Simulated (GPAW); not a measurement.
The system is ZnHgO2.

```
CELL_PARAMETERS angstrom
4.00922 0.00000 0.00000
0.00000 4.00922 0.00000
0.00000 0.00000 3.30459
ATOMIC_POSITIONS crystal
Zn 0.00000 0.00000 0.00000
Hg 0.50000 0.50000 0.50000
O 0.50000 0.00000 0.00000
O 0.00000 0.50000 0.00000
```

The cell was built by a generator and needn't be a form met in nature.

- Program: GPAW 26.7.0
- Task: relaxation of cell and atoms
- Functional: RPBE
- Dispersion: D3(BJ)
- Potentials or basis: the program's PAW data sets (release 1.2.1) made for this functional
- Cutoff: 800 eV
- Basis: pw
- k mesh: 5 × 5 × 6
- Occupations: fermi-dirac, width 0.05 eV
- Spin: no spin polarisation

At the start: pressure -12.5 GPa; volume 13.28 Å³/atom.

**Question.** How do energy, volume and symmetry change on relaxing?

**Answer.** Over 8 steps the energy falls by 76.1 meV/atom and the volume is 11.74 Å³/atom (-11.6 %); space group P4/mmm (No. 123, to 0.05 Å).

Step by step:
```tsv
step	energy change (eV)	largest force (eV/Å)	pressure (GPa)	volume (Å³)
1	0.0000	0.0000	-12.53	53.12
2	-0.0446	0.0000	-11.48	52.53
3	-0.2333	0.0000	3.71	46.83
4	-0.2461	0.0000	0.40	47.73
5	-0.2531	0.0000	-0.11	47.82
6	-0.2980	0.0000	-1.92	47.70
7	-0.3038	0.0000	-0.94	47.23
8	-0.3046	0.0000	-0.10	46.96
```

Final structure:
```
CELL_PARAMETERS angstrom
3.94639 0.00000 0.00000
0.00000 3.94639 0.00000
0.00000 0.00000 3.01542
ATOMIC_POSITIONS crystal
Zn 0.00000 0.00000 0.00000
Hg 0.50000 0.50000 0.50000
O 0.50000 0.00000 0.00000
O 0.00000 0.50000 0.00000
```

Caveat: the real-space grid changes only in steps as the cell moves; pairwise dispersion overbinds metals, which lowers pressure and volume.

The RPBE+D3(BJ) cell relaxation behind this (4 atoms in its input) took 4.8 min on one thread of Arm Neoverse V1. The host was shared, so the time is rough.
